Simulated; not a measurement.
# Pb3S2: one candidate structure, part 2 of 3

Where does Pb3S2 go from the start given, Ni3S2 type (R32, No. 155)?

DFT PBE, scalar-relativistic, plane waves, PAW.

## 3. A loose first relaxation

input.yaml: that of step 2 with these lines changed.

```diff
@@ -14,3 +14,3 @@
 kpoints:
-  mp_grid: { grid: [6, 6, 6] }
+  mp_grid: { grid: [3, 3, 3] }
 hamiltonian:
@@ -24 +24,6 @@
   eigenvalues: true
+relax:
+  adjacent_minimum: "off"
+  f_tol: 0.04
+  max_steps: 70
+  cell: { stress_tol: 0.4 }
```

The run is started by

```bash
> dft run input.yaml --threads 1 --pin off --max-ram 2560MiB --backend cpu --events-out ev --progress --plain --runs-dir out
```

What it wrote:

```text
Warning: RAYON_NUM_THREADS=1 ignored (pool sized by the plan → 1); use --threads N
Engine: dft, aarch64-unknown-linux-gnu
Pseudopotentials: kind: paw
Pseudopotential: Pb, paw, valence charge 14, recommended cutoff 420 eV (normal), Pb.paw
Pseudopotential: S, paw, valence charge 6, recommended cutoff 420 eV (normal), S.paw
Functional definition: PBE
  parameter kappa = 0.804
  parameter beta = 0.06672455060314922
  exchange = pbe_x(kappa = kappa, mu = beta*pi^2/3)
  correlation = pbe_c(beta = beta)
Crystal: 5 atoms, lattice volume = 126.652 Å³
Basis set: ecut = 420 eV, 2493 PW (Γ), exchange–correlation on 72×72×72 points (8 copies of the dense FFT grid, shifted against one another)
Bands: 33, of which v1, the nominal top of the filled ones, is band 27 counted from 1 (26 counted from 0)
Symmetry: 6 space group operations
Space group: R32 (ITA 155), of the structure as read, at distance tolerance 5.0e-5 Å
k-points: 6 of 27 (time reversal used)
Non-local potential: Pb, projectors of the file, l = 0: 2, l = 1: 2, l = 2: 2, l = 3: 2
Non-local potential: S, projectors of the file, l = 0: 2, l = 1: 2, l = 2: 2
PAW form: soft (Blöchl's): semilocal exchange-correlation on the pseudo side does not see the compensation charge
PAW one-centre angular grid: Pb, 590 points (default); XC on 64 Gauss nodes
PAW one-centre angular grid: S, 110 points (default); XC on 64 Gauss nodes
Initial density: superposition of atomic densities (neutral atoms: chi_scale 0, normalization atom), corrected by the library's trained network
Initial wavefunctions: pseudopotential atomic-orbital guess
Functional: x = pbe(κ = 0.804, μ = 0.2195149727645171), c = pbe(β = 0.06672455060314922)
SCF iter   1: F=—  HF=-37521.672520 eV  |F-HF|=—  |Δ(HF+E_count)|=         —  Δρ=2.89e-3  dr2=1.29e-2  ethr=1.77e-3  ⟨swp⟩=8.0  Hψ=1020  notcnv=0
preconditioner: auto → LDOS  [metal: Δε(μ)=0.059 eV  Ē_g=14.841 eV  σ=0.100 eV  W_gap=0.32  n_scr=26 (ndim 8)  ℏωp=24.2 eV  f_vac=0.017  D(μ)=5.45/eV (n_scr^D=44)  β→1.0]
SCF iter   2: F=—  HF=-37521.671891 eV  |F-HF|=—  |Δ(HF+E_count)|=   6.28e-4  Δρ=9.87e-4  dr2=1.24e-3  ethr=2.38e-5  ⟨swp⟩=2.2  Hψ=406  notcnv=0
SCF iter   3: F=—  HF=-37521.672711 eV  |F-HF|=—  |Δ(HF+E_count)|=   8.20e-4  Δρ=5.98e-4  dr2=9.05e-4  ethr=2.30e-6  ⟨swp⟩=2.0  Hψ=354  notcnv=0
SCF iter   4: F=—  HF=-37521.672504 eV  |F-HF|=—  |Δ(HF+E_count)|=   2.07e-4  Δρ=1.77e-4  dr2=5.54e-5  ethr=1.68e-6  ⟨swp⟩=2.0  Hψ=354  notcnv=0
SCF iter   5: F=—  HF=-37521.672746 eV  |F-HF|=—  |Δ(HF+E_count)|=   2.42e-4  Δρ=4.23e-5  dr2=4.17e-6  ethr=1.03e-7  ⟨swp⟩=2.7  Hψ=360  notcnv=0
SCF iter   6: F=—  HF=-37521.672747 eV  |F-HF|=—  |Δ(HF+E_count)|=   4.70e-7  Δρ=1.55e-5  dr2=3.88e-7  ethr=7.72e-9  ⟨swp⟩=2.0  Hψ=259  notcnv=0
SCF iter   7: F=-37521.672747 eV  HF=-37521.672747 eV  |F-HF|=2.32e-8  |Δ(HF+E_count)|=   2.66e-7  Δρ=4.47e-6  dr2=2.78e-8  ethr=1.85e-10  ⟨swp⟩=9.2  Hψ=992  notcnv=0
SCF 1 converged in 7 iterations: F = -37521.672747 eV  dr2 = 2.78e-8
relax step   1: F+E_penalty+E_count = -37521.67274683 eV  Δ(F+E_penalty+E_count) = +0.000e0 eV  max|allowed force component| = 1.094e0 eV/Å  Δτ_max = 0.0000 Å  P = +17.766 GPa  Ω = 126.652 Å³  (7 SCF iters, dr2 threshold 1.00e-7 eV, accepted)
Crystal: 5 atoms, lattice volume = 142.984 Å³
Basis set: ecut = 420 eV, 2825 PW (Γ), exchange–correlation on 72×72×72 points (8 copies of the dense FFT grid, shifted against one another)
Initial density: handed on by an earlier stage of this run
Initial wavefunctions: those handed on with the density
iter 1 solved again at ethr=1.26e-4 eV; its pass at ethr=3.10e-3 eV (dr2=6.81e-2 eV) is discarded
SCF iter   1: F=—  HF=-37523.119501 eV  |F-HF|=—  |Δ(HF+E_count)|=         —  Δρ=4.42e-3  dr2=6.69e-2  ethr=1.26e-4  ⟨swp⟩=1.0  Hψ=1284  notcnv=0
preconditioner: auto → LDOS  [metal: Δε(μ)=0.058 eV  Ē_g=14.449 eV  σ=0.100 eV  W_gap=0.31  n_scr=26 (ndim 8)  ℏωp=22.8 eV  f_vac=0.052  D(μ)=4.63/eV (n_scr^D=32)  β→1.0]
SCF iter   2: F=—  HF=-37523.106205 eV  |F-HF|=—  |Δ(HF+E_count)|=   1.33e-2  Δρ=2.68e-3  dr2=1.14e-2  ethr=1.24e-4  ⟨swp⟩=2.8  Hψ=379  notcnv=0
SCF iter   3: F=—  HF=-37523.107355 eV  |F-HF|=—  |Δ(HF+E_count)|=   1.15e-3  Δρ=1.13e-3  dr2=4.75e-3  ethr=2.12e-5  ⟨swp⟩=2.0  Hψ=360  notcnv=0
SCF iter   4: F=—  HF=-37523.106833 eV  |F-HF|=—  |Δ(HF+E_count)|=   5.22e-4  Δρ=4.99e-4  dr2=8.03e-4  ethr=8.79e-6  ⟨swp⟩=3.0  Hψ=366  notcnv=0
SCF iter   5: F=—  HF=-37523.106719 eV  |F-HF|=—  |Δ(HF+E_count)|=   1.14e-4  Δρ=1.34e-4  dr2=7.98e-5  ethr=1.49e-6  ⟨swp⟩=2.0  Hψ=240  notcnv=0
SCF iter   6: F=—  HF=-37523.106893 eV  |F-HF|=—  |Δ(HF+E_count)|=   1.73e-4  Δρ=2.87e-5  dr2=1.77e-6  ethr=1.48e-7  ⟨swp⟩=3.0  Hψ=370  notcnv=0
SCF iter   7: F=-37523.106895 eV  HF=-37523.106895 eV  |F-HF|=1.11e-7  |Δ(HF+E_count)|=   2.41e-6  Δρ=7.83e-6  dr2=7.71e-8  ethr=9.26e-10  ⟨swp⟩=7.2  Hψ=946  notcnv=0
SCF 2 converged in 7 iterations: F = -37523.106895 eV  dr2 = 7.71e-8
relax step   2: F+E_penalty+E_count = -37523.10689509 eV  Δ(F+E_penalty+E_count) = -1.434e0 eV  max|allowed force component| = 6.288e-1 eV/Å  Δτ_max = 0.0650 Å  P = +6.535 GPa  Ω = 142.984 Å³  energy of the carried Pulay correction = -1.866e-3 eV  (7 SCF iters, dr2 threshold 5.00e-7 eV, accepted)
Crystal: 5 atoms, lattice volume = 155.702 Å³
Basis set: ecut = 420 eV, 3023 PW (Γ), exchange–correlation on 72×72×72 points (8 copies of the dense FFT grid, shifted against one another)
iter 1 solved again at ethr=4.42e-5 eV; its pass at ethr=3.10e-3 eV (dr2=2.38e-2 eV) is discarded
SCF iter   1: F=—  HF=-37523.614321 eV  |F-HF|=—  |Δ(HF+E_count)|=         —  Δρ=2.88e-3  dr2=2.30e-2  ethr=4.42e-5  ⟨swp⟩=1.5  Hψ=1276  notcnv=0
preconditioner: auto → LDOS  [insulator: Δε(μ)=0.203 eV  Ē_g=14.252 eV  σ=0.100 eV  W_gap=0.81  n_scr=26 (ndim 8)  ℏωp=21.9 eV  f_vac=0.060  D(μ)=2.58/eV (n_scr^D=18)  ε∞_Penn≈3.4  β→1.0]
SCF iter   2: F=—  HF=-37523.611543 eV  |F-HF|=—  |Δ(HF+E_count)|=   2.78e-3  Δρ=1.56e-3  dr2=5.74e-3  ethr=4.27e-5  ⟨swp⟩=3.0  Hψ=383  notcnv=0
SCF iter   3: F=—  HF=-37523.610922 eV  |F-HF|=—  |Δ(HF+E_count)|=   6.21e-4  Δρ=5.62e-4  dr2=1.12e-3  ethr=1.06e-5  ⟨swp⟩=2.0  Hψ=349  notcnv=0
SCF iter   4: F=—  HF=-37523.610766 eV  |F-HF|=—  |Δ(HF+E_count)|=   1.56e-4  Δρ=1.89e-4  dr2=8.63e-5  ethr=2.08e-6  ⟨swp⟩=3.0  Hψ=385  notcnv=0
SCF iter   5: F=—  HF=-37523.610815 eV  |F-HF|=—  |Δ(HF+E_count)|=   4.93e-5  Δρ=4.80e-5  dr2=8.57e-6  ethr=1.60e-7  ⟨swp⟩=3.0  Hψ=377  notcnv=0
SCF iter   6: F=-37523.610817 eV  HF=-37523.610817 eV  |F-HF|=1.50e-7  |Δ(HF+E_count)|=   1.75e-6  Δρ=1.20e-5  dr2=2.75e-7  ethr=9.26e-10  ⟨swp⟩=5.0  Hψ=1067  notcnv=0
SCF 3 converged in 6 iterations: F = -37523.610817 eV  dr2 = 2.75e-7
relax step   3: F+E_penalty+E_count = -37523.61081696 eV  Δ(F+E_penalty+E_count) = -5.039e-1 eV  max|allowed force component| = 5.038e-1 eV/Å  Δτ_max = 0.0887 Å  P = +1.925 GPa  Ω = 155.702 Å³  energy of the carried Pulay correction = -3.170e-3 eV  (6 SCF iters, dr2 threshold 5.00e-7 eV, accepted)
Crystal: 5 atoms, lattice volume = 160.986 Å³
Basis set: ecut = 420 eV, 3113 PW (Γ), exchange–correlation on 72×72×72 points (8 copies of the dense FFT grid, shifted against one another)
iter 1 solved again at ethr=4.85e-5 eV; its pass at ethr=3.10e-3 eV (dr2=2.62e-2 eV) is discarded
SCF iter   1: F=—  HF=-37523.844661 eV  |F-HF|=—  |Δ(HF+E_count)|=         —  Δρ=3.98e-3  dr2=2.61e-2  ethr=4.85e-5  ⟨swp⟩=1.8  Hψ=1167  notcnv=0
preconditioner: auto → LDOS  [metal: Δε(μ)=0.108 eV  Ē_g=14.266 eV  σ=0.100 eV  W_gap=0.49  n_scr=26 (ndim 8)  ℏωp=21.5 eV  f_vac=0.056  D(μ)=1.97/eV (n_scr^D=6)  β→1.0]
SCF iter   2: F=—  HF=-37523.843628 eV  |F-HF|=—  |Δ(HF+E_count)|=   1.03e-3  Δρ=1.66e-3  dr2=7.45e-3  ethr=4.84e-5  ⟨swp⟩=3.0  Hψ=373  notcnv=0
SCF iter   3: F=—  HF=-37523.842239 eV  |F-HF|=—  |Δ(HF+E_count)|=   1.39e-3  Δρ=6.64e-4  dr2=1.28e-3  ethr=1.38e-5  ⟨swp⟩=3.0  Hψ=373  notcnv=0
SCF iter   4: F=—  HF=-37523.842064 eV  |F-HF|=—  |Δ(HF+E_count)|=   1.75e-4  Δρ=2.79e-4  dr2=1.60e-4  ethr=2.37e-6  ⟨swp⟩=2.0  Hψ=350  notcnv=0
SCF iter   5: F=—  HF=-37523.842013 eV  |F-HF|=—  |Δ(HF+E_count)|=   5.05e-5  Δρ=6.65e-5  dr2=8.16e-6  ethr=2.96e-7  ⟨swp⟩=2.0  Hψ=359  notcnv=0
SCF iter   6: F=—  HF=-37523.842018 eV  |F-HF|=—  |Δ(HF+E_count)|=   5.07e-6  Δρ=1.78e-5  dr2=6.07e-7  ethr=1.51e-8  ⟨swp⟩=2.0  Hψ=260  notcnv=0
SCF iter   7: F=-37523.842018 eV  HF=-37523.842018 eV  |F-HF|=2.57e-8  |Δ(HF+E_count)|=   2.55e-7  Δρ=3.88e-6  dr2=2.35e-8  ethr=9.26e-10  ⟨swp⟩=6.8  Hψ=842  notcnv=0
SCF 4 converged in 7 iterations: F = -37523.842018 eV  dr2 = 2.35e-8
relax step   4: F+E_penalty+E_count = -37523.84201835 eV  Δ(F+E_penalty+E_count) = -2.312e-1 eV  max|allowed force component| = 1.129e-1 eV/Å  Δτ_max = 0.1650 Å  P = +1.668 GPa  Ω = 160.986 Å³  energy of the carried Pulay correction = -3.679e-3 eV  (7 SCF iters, dr2 threshold 5.00e-7 eV, accepted)
Crystal: 5 atoms, lattice volume = 166.860 Å³
Basis set: ecut = 420 eV, 3263 PW (Γ), exchange–correlation on 72×72×72 points (8 copies of the dense FFT grid, shifted against one another)
iter 1 solved again at ethr=1.26e-5 eV; its pass at ethr=3.10e-3 eV (dr2=6.80e-3 eV) is discarded
SCF iter   1: F=—  HF=-37523.907903 eV  |F-HF|=—  |Δ(HF+E_count)|=         —  Δρ=2.13e-3  dr2=6.85e-3  ethr=1.26e-5  ⟨swp⟩=1.2  Hψ=1282  notcnv=0
preconditioner: auto → LDOS  [insulator: Δε(μ)=0.169 eV  Ē_g=14.210 eV  σ=0.100 eV  W_gap=0.70  n_scr=26 (ndim 8)  ℏωp=21.1 eV  f_vac=0.074  D(μ)=1.98/eV (n_scr^D=6)  ε∞_Penn≈3.2  β→1.0]
SCF iter   2: F=—  HF=-37523.908465 eV  |F-HF|=—  |Δ(HF+E_count)|=   5.62e-4  Δρ=8.84e-4  dr2=2.66e-3  ethr=1.26e-5  ⟨swp⟩=2.0  Hψ=354  notcnv=0
SCF iter   3: F=—  HF=-37523.907919 eV  |F-HF|=—  |Δ(HF+E_count)|=   5.46e-4  Δρ=4.04e-4  dr2=5.03e-4  ethr=4.93e-6  ⟨swp⟩=2.0  Hψ=360  notcnv=0
SCF iter   4: F=—  HF=-37523.907824 eV  |F-HF|=—  |Δ(HF+E_count)|=   9.51e-5  Δρ=1.23e-4  dr2=3.23e-5  ethr=9.31e-7  ⟨swp⟩=2.0  Hψ=324  notcnv=0
SCF iter   5: F=—  HF=-37523.907799 eV  |F-HF|=—  |Δ(HF+E_count)|=   2.50e-5  Δρ=3.33e-5  dr2=2.15e-6  ethr=5.99e-8  ⟨swp⟩=3.0  Hψ=360  notcnv=0
SCF iter   6: F=-37523.907800 eV  HF=-37523.907800 eV  |F-HF|=7.83e-9  |Δ(HF+E_count)|=   9.63e-7  Δρ=8.19e-6  dr2=1.37e-7  ethr=9.26e-10  ⟨swp⟩=7.0  Hψ=928  notcnv=0
SCF 5 converged in 6 iterations: F = -37523.907800 eV  dr2 = 1.37e-7
relax step   5: F+E_penalty+E_count = -37523.90780027 eV  Δ(F+E_penalty+E_count) = -6.578e-2 eV  max|allowed force component| = 6.344e-2 eV/Å  Δτ_max = 0.0871 Å  P = +1.076 GPa  Ω = 166.860 Å³  energy of the carried Pulay correction = -4.223e-3 eV  (6 SCF iters, dr2 threshold 5.00e-7 eV, accepted)
Crystal: 5 atoms, lattice volume = 174.877 Å³
Basis set: ecut = 420 eV, 3413 PW (Γ), exchange–correlation on 72×72×72 points (8 copies of the dense FFT grid, shifted against one another)
iter 1 solved again at ethr=1.09e-5 eV; its pass at ethr=3.10e-3 eV (dr2=5.89e-3 eV) is discarded
SCF iter   1: F=—  HF=-37523.932787 eV  |F-HF|=—  |Δ(HF+E_count)|=         —  Δρ=1.53e-3  dr2=5.91e-3  ethr=1.09e-5  ⟨swp⟩=2.7  Hψ=1285  notcnv=0
preconditioner: auto → LDOS  [insulator: Δε(μ)=0.187 eV  Ē_g=14.090 eV  σ=0.100 eV  W_gap=0.77  n_scr=26 (ndim 8)  ℏωp=20.6 eV  f_vac=0.091  D(μ)=1.98/eV (n_scr^D=6)  ε∞_Penn≈3.1  β→1.0]
SCF iter   2: F=—  HF=-37523.933031 eV  |F-HF|=—  |Δ(HF+E_count)|=   2.44e-4  Δρ=8.95e-4  dr2=2.90e-3  ethr=1.09e-5  ⟨swp⟩=2.0  Hψ=362  notcnv=0
SCF iter   3: F=—  HF=-37523.932373 eV  |F-HF|=—  |Δ(HF+E_count)|=   6.58e-4  Δρ=3.23e-4  dr2=3.49e-4  ethr=5.36e-6  ⟨swp⟩=2.0  Hψ=360  notcnv=0
SCF iter   4: F=—  HF=-37523.932347 eV  |F-HF|=—  |Δ(HF+E_count)|=   2.53e-5  Δρ=6.87e-5  dr2=1.38e-5  ethr=6.47e-7  ⟨swp⟩=2.7  Hψ=342  notcnv=0
SCF iter   5: F=-37523.932350 eV  HF=-37523.932350 eV  |F-HF|=1.16e-7  |Δ(HF+E_count)|=   2.56e-6  Δρ=1.26e-5  dr2=3.20e-7  ethr=9.26e-10  ⟨swp⟩=5.8  Hψ=1081  notcnv=0
SCF 6 converged in 5 iterations: F = -37523.932350 eV  dr2 = 3.20e-7
relax step   6: F+E_penalty+E_count = -37523.93235017 eV  Δ(F+E_penalty+E_count) = -2.455e-2 eV  max|allowed force component| = 3.577e-2 eV/Å  Δτ_max = 0.0307 Å  P = -0.410 GPa  Ω = 174.877 Å³  energy of the carried Pulay correction = -4.933e-3 eV  (5 SCF iters, dr2 threshold 5.00e-7 eV, accepted)
Crystal: 5 atoms, lattice volume = 172.745 Å³
Basis set: ecut = 420 eV, 3359 PW (Γ), exchange–correlation on 72×72×72 points (8 copies of the dense FFT grid, shifted against one another)
iter 1 solved again at ethr=3.01e-7 eV; its pass at ethr=3.10e-3 eV (dr2=1.62e-4 eV) is discarded
SCF iter   1: F=—  HF=-37523.935202 eV  |F-HF|=—  |Δ(HF+E_count)|=         —  Δρ=2.56e-4  dr2=1.68e-4  ethr=3.01e-7  ⟨swp⟩=4.0  Hψ=1283  notcnv=0
preconditioner: auto → LDOS  [insulator: Δε(μ)=0.196 eV  Ē_g=14.121 eV  σ=0.100 eV  W_gap=0.77  n_scr=26 (ndim 8)  ℏωp=20.8 eV  f_vac=0.080  D(μ)=1.90/eV (n_scr^D=6)  ε∞_Penn≈3.2  β→1.0]
SCF iter   2: F=—  HF=-37523.935247 eV  |F-HF|=—  |Δ(HF+E_count)|=   4.50e-5  Δρ=1.41e-4  dr2=6.28e-5  ethr=3.01e-7  ⟨swp⟩=2.0  Hψ=360  notcnv=0
SCF iter   3: F=—  HF=-37523.935236 eV  |F-HF|=—  |Δ(HF+E_count)|=   1.15e-5  Δρ=6.87e-5  dr2=1.59e-5  ethr=1.16e-7  ⟨swp⟩=2.0  Hψ=360  notcnv=0
SCF iter   4: F=—  HF=-37523.935232 eV  |F-HF|=—  |Δ(HF+E_count)|=   3.44e-6  Δρ=2.13e-5  dr2=1.42e-6  ethr=2.94e-8  ⟨swp⟩=3.0  Hψ=377  notcnv=0
SCF iter   5: F=-37523.935232 eV  HF=-37523.935232 eV  |F-HF|=5.67e-8  |Δ(HF+E_count)|=   1.83e-7  Δρ=5.86e-6  dr2=1.18e-7  ethr=9.26e-10  ⟨swp⟩=5.8  Hψ=878  notcnv=0
SCF 7 converged in 5 iterations: F = -37523.935232 eV  dr2 = 1.18e-7
relax step   7: F+E_penalty+E_count = -37523.93523202 eV  Δ(F+E_penalty+E_count) = -2.882e-3 eV  max|allowed force component| = 6.561e-3 eV/Å  Δτ_max = 0.0016 Å  P = +0.029 GPa  Ω = 172.745 Å³  energy of the carried Pulay correction = -4.747e-3 eV  (5 SCF iters, dr2 threshold 5.00e-7 eV, accepted)
Basis set: ecut = 420 eV, 3359 PW (Γ), exchange–correlation on 80×80×80 points (8 copies of the dense FFT grid, shifted against one another)
Initial wavefunctions: pseudopotential atomic-orbital guess (no wavefunctions were taken with the density)
iter 1 solved again at ethr=2.47e-7 eV; its pass at ethr=3.10e-3 eV (dr2=1.34e-4 eV) is discarded
SCF iter   1: F=—  HF=-37523.946141 eV  |F-HF|=—  |Δ(HF+E_count)|=         —  Δρ=2.05e-4  dr2=1.15e-5  ethr=2.47e-7  ⟨swp⟩=3.2  Hψ=1494  notcnv=0
preconditioner: auto → LDOS  [insulator: Δε(μ)=0.196 eV  Ē_g=14.120 eV  σ=0.100 eV  W_gap=0.77  n_scr=26 (ndim 8)  ℏωp=20.8 eV  f_vac=0.082  D(μ)=1.90/eV (n_scr^D=6)  ε∞_Penn≈3.2  β→1.0]
SCF iter   2: F=—  HF=-37523.946258 eV  |F-HF|=—  |Δ(HF+E_count)|=   1.17e-4  Δρ=3.55e-5  dr2=1.77e-6  ethr=2.14e-8  ⟨swp⟩=2.0  Hψ=360  notcnv=0
SCF iter   3: F=—  HF=-37523.946268 eV  |F-HF|=—  |Δ(HF+E_count)|=   9.72e-6  Δρ=1.37e-5  dr2=3.35e-7  ethr=3.27e-9  ⟨swp⟩=2.0  Hψ=359  notcnv=0
SCF iter   4: F=—  HF=-37523.946268 eV  |F-HF|=—  |Δ(HF+E_count)|=   2.73e-8  Δρ=3.52e-6  dr2=2.01e-8  ethr=6.21e-10  ⟨swp⟩=2.0  Hψ=360  notcnv=0
SCF iter   5: F=-37523.946268 eV  HF=-37523.946268 eV  |F-HF|=1.09e-10  |Δ(HF+E_count)|=   1.30e-9  Δρ=7.87e-7  dr2=1.40e-9  ethr=5.93e-12  ⟨swp⟩=6.5  Hψ=891  notcnv=0
SCF 8 converged in 5 iterations: F = -37523.946268 eV  dr2 = 1.40e-9
relax step   8: F+E_penalty+E_count = -37523.94626799 eV  Δ(F+E_penalty+E_count) = -1.104e-2 eV  max|allowed force component| = 6.259e-3 eV/Å  Δτ_max = 0.0000 Å  P = +0.157 GPa  Ω = 172.745 Å³  stress off target by 1.98e-1 GPa  SCF on the basis re-selected at this cell (its energy is not comparable with the rows above)  (5 SCF iters)
basis re-selected at this cell: Δ(F+E_penalty+E_count) = -1.104e-2 eV, ΔP = +0.128 GPa vs the last step (what re-selecting the basis moved, of the pressure what is left beyond the Pulay correction that the steps carried, after the strain that the cell walked since its last selection, with what the two solves' SCF thresholds leave and, on support functions, any second-order correction that the steps lacked; it is no measure of the basis error at this ecutwfc). The dense FFT grid was sized anew with the basis: this SCF ran on 40×40×40 points, the steps before it on 36×36×36, so part of this shift can come from that change (see relax.cell in the input reference). This SCF's stress stands 1.98e-1 GPa from its target on what of the cell is left free (relax.cell.stress_tol is 4.00e-1 GPa) and its largest allowed force component is 6.26e-3 eV/Å (relax.f_tol is 4.00e-2 eV/Å): within both
SCF converged after 5 iterations
Free energy (F): -37523.946268 eV
Harris-Foulkes:  -37523.946268 eV  (|F-HF|=1.09e-10)
Internal energy: -37523.936760 eV  (E = F + TS)
E sigma→0 (E₀):  -37523.941514 eV
Entropy (-TS):   -0.009508 eV (-1.902 meV/atom)
Fermi energy:    6.350148 eV
--- Per-component energies (eV) ---
  E_band       = -304.756019
  E_kinetic    = 1074.375416
  E_local      = -4303.296606  (includes V_loc(G=0)·N_el)
  E_nonlocal   = 1106.725028
  E_hartree    = 1698.300777
  E_xc         = -854.433117
  E_vxc        = -569.000854  (∫ρ·V_xc dr)
  E_paw        = -32415.016321  (= ΣΔE_a)
  E_vpaw       = -1010.159030  (= ΣTr[D̂ρ^β])
  E_aug_tail   = 0.000148  (compensation charges beyond the density's cutoff)
  E_ewald      = -3830.592085
  E_smearing   = -0.009508  (= −TS)
  E_closure    = 0.000000  (closes the sum)
  Σ components = -37523.946268   (vs F -37523.946268, Δ=0.00e0)
--- Forces (eV/Å), atoms counted from 1 ---
  atom   1  Pb    -0.00312928     0.00542007    -0.00000000
  atom   2  Pb    -0.00312928    -0.00542007     0.00000000
  atom   3  Pb     0.00625856    -0.00000000     0.00000000
  atom   4  S      0.00000000    -0.00000000    -0.00392252
  atom   5  S      0.00000000     0.00000000     0.00392252
  max |Σ_I F_I| component: 7.37e-17 eV/Å
--- Stress (GPa, compression-positive) ---
        0.136750      -0.000000      -0.000000
       -0.000000       0.136750       0.000000
       -0.000000       0.000000       0.197942
  P = ⅓ Tr σ = 0.1571 GPa (1.571 kbar)
--- Band table (eV; the first three rows and the last of 6) ---
  k-point 0: bands = ["-10.9934", "-10.8862", "-10.8332", "-10.8332", "-10.8164", "-10.7944", "-10.7944", "-10.7878", "-10.7878", "-10.7838", "-10.7686", "-10.6641", "-10.6641", "-10.6348", "-10.6348", "-6.8014", "-5.8522", "-1.7597", "-1.7597", "-1.4234", "2.7976", "2.7976", "3.1487", "3.8918", "3.8918", "4.1367", "6.4873", "6.4873", "8.2136", "8.2136", "8.5541", "9.5307", "9.5307"]
  k-point 1: bands = ["-10.9443", "-10.8820", "-10.8603", "-10.8312", "-10.8229", "-10.8128", "-10.8005", "-10.7941", "-10.7830", "-10.7702", "-10.7393", "-10.7289", "-10.6830", "-10.6780", "-10.5462", "-6.5495", "-6.0512", "-2.3310", "-1.8223", "-0.9748", "2.4275", "2.9753", "3.4372", "3.6769", "3.9390", "4.6460", "5.4834", "7.5395", "7.9722", "8.2799", "8.4258", "8.6965", "9.5733"]
  k-point 2: bands = ["-10.9315", "-10.8872", "-10.8521", "-10.8347", "-10.8242", "-10.8098", "-10.8012", "-10.7941", "-10.7844", "-10.7766", "-10.7364", "-10.7235", "-10.6896", "-10.6813", "-10.5508", "-6.4169", "-6.0241", "-2.8647", "-1.8928", "-0.7032", "2.3526", "3.0971", "3.2654", "3.6443", "4.2914", "4.4923", "5.7063", "7.1173", "7.4750", "8.3718", "8.9396", "9.5194", "10.0516"]
  k-point 5: bands = ["-10.9330", "-10.8749", "-10.8467", "-10.8332", "-10.8175", "-10.8079", "-10.8052", "-10.7975", "-10.7814", "-10.7695", "-10.7456", "-10.7273", "-10.6908", "-10.6797", "-10.5694", "-6.2080", "-6.0986", "-2.7200", "-2.4315", "-0.7944", "2.3214", "2.7561", "3.1027", "3.8612", "4.4575", "5.1034", "6.1336", "7.1053", "7.6258", "8.4357", "9.0231", "9.3868", "10.0806"]
--- Relaxed structure (7 steps of the walk, 7 accepted, 1 SCFs on fresh bases) ---
  F+E_penalty+E_count = -37523.94626799 eV   max|allowed force component| = 6.259e-3 eV/Å   (the final SCF, on the basis selected at the relaxed cell)
  cell:  # Å, volume = 172.7453 Å³
    - [3.9109836551135184, 2.2580074660945813, 3.2601960529390346]
    - [-3.9109836551135184, 2.2580074660945813, 3.2601960529390346]
    - [-3.4950673693793356e-34, -4.516014932133467, 3.260196052977609]
  atoms:
    - { symbol: Pb, position: [0.4999999999999998, 0.18339223976405178, 0.8166077602359477] }
    - { symbol: Pb, position: [0.816607760235948, 0.5, 0.18339223976405195] }
    - { symbol: Pb, position: [0.1833922397640519, 0.8166077602359478, 0.4999999999999999] }
    - { symbol: S, position: [0.24168061026386176, 0.24168061026386176, 0.24168061026386173] }
    - { symbol: S, position: [0.7583193897361381, 0.7583193897361381, 0.758319389736138] }
```

It took 23 s on 1 thread of Arm Neoverse V2, shared host; peak memory 0.35 GiB.

The steps of the relaxation:

```
step  energy from step 1 (eV/cell)  largest force component (eV/Å)  pressure (GPa)  volume (Å³)
   1                        0.0000                          1.0937           17.77       126.65
   2                       -1.4341                          0.6288            6.53       142.98
   3                       -1.9381                          0.5038            1.92       155.70
   4                       -2.1693                          0.1129            1.67       160.99
   5                       -2.2351                          0.0634            1.08       166.86
   6                       -2.2596                          0.0358           -0.41       174.88
   7                       -2.2625                          0.0066            0.03       172.75
   8                       -2.2735                          0.0063            0.16       172.75
```

Step 1 is the start. Step 8 repeats the geometry before it on a plane-wave basis chosen anew for that cell, so its energy need not be comparable with the rows above.

Lengths and angles in the start's conventional setting:

|  | before | after | change |
| --- | --- | --- | --- |
| a (Å) | 7.069 | 7.822 | +10.7 % |
| b (Å) | 7.069 | 7.822 | +10.7 % |
| c (Å) | 8.780 | 9.781 | +11.4 % |
| volume (Å³/atom) | 25.33 | 34.55 | +36.4 % |
| shortest distance (Å) | 2.779 | 2.774 | -0.2 % |
| space group (0.01 Å) | R32 | R32 | same |

Forces and stress were held to the start's 6 operations: a distortion of lower symmetry was not tested.

(Continued in part 3 of 3.)
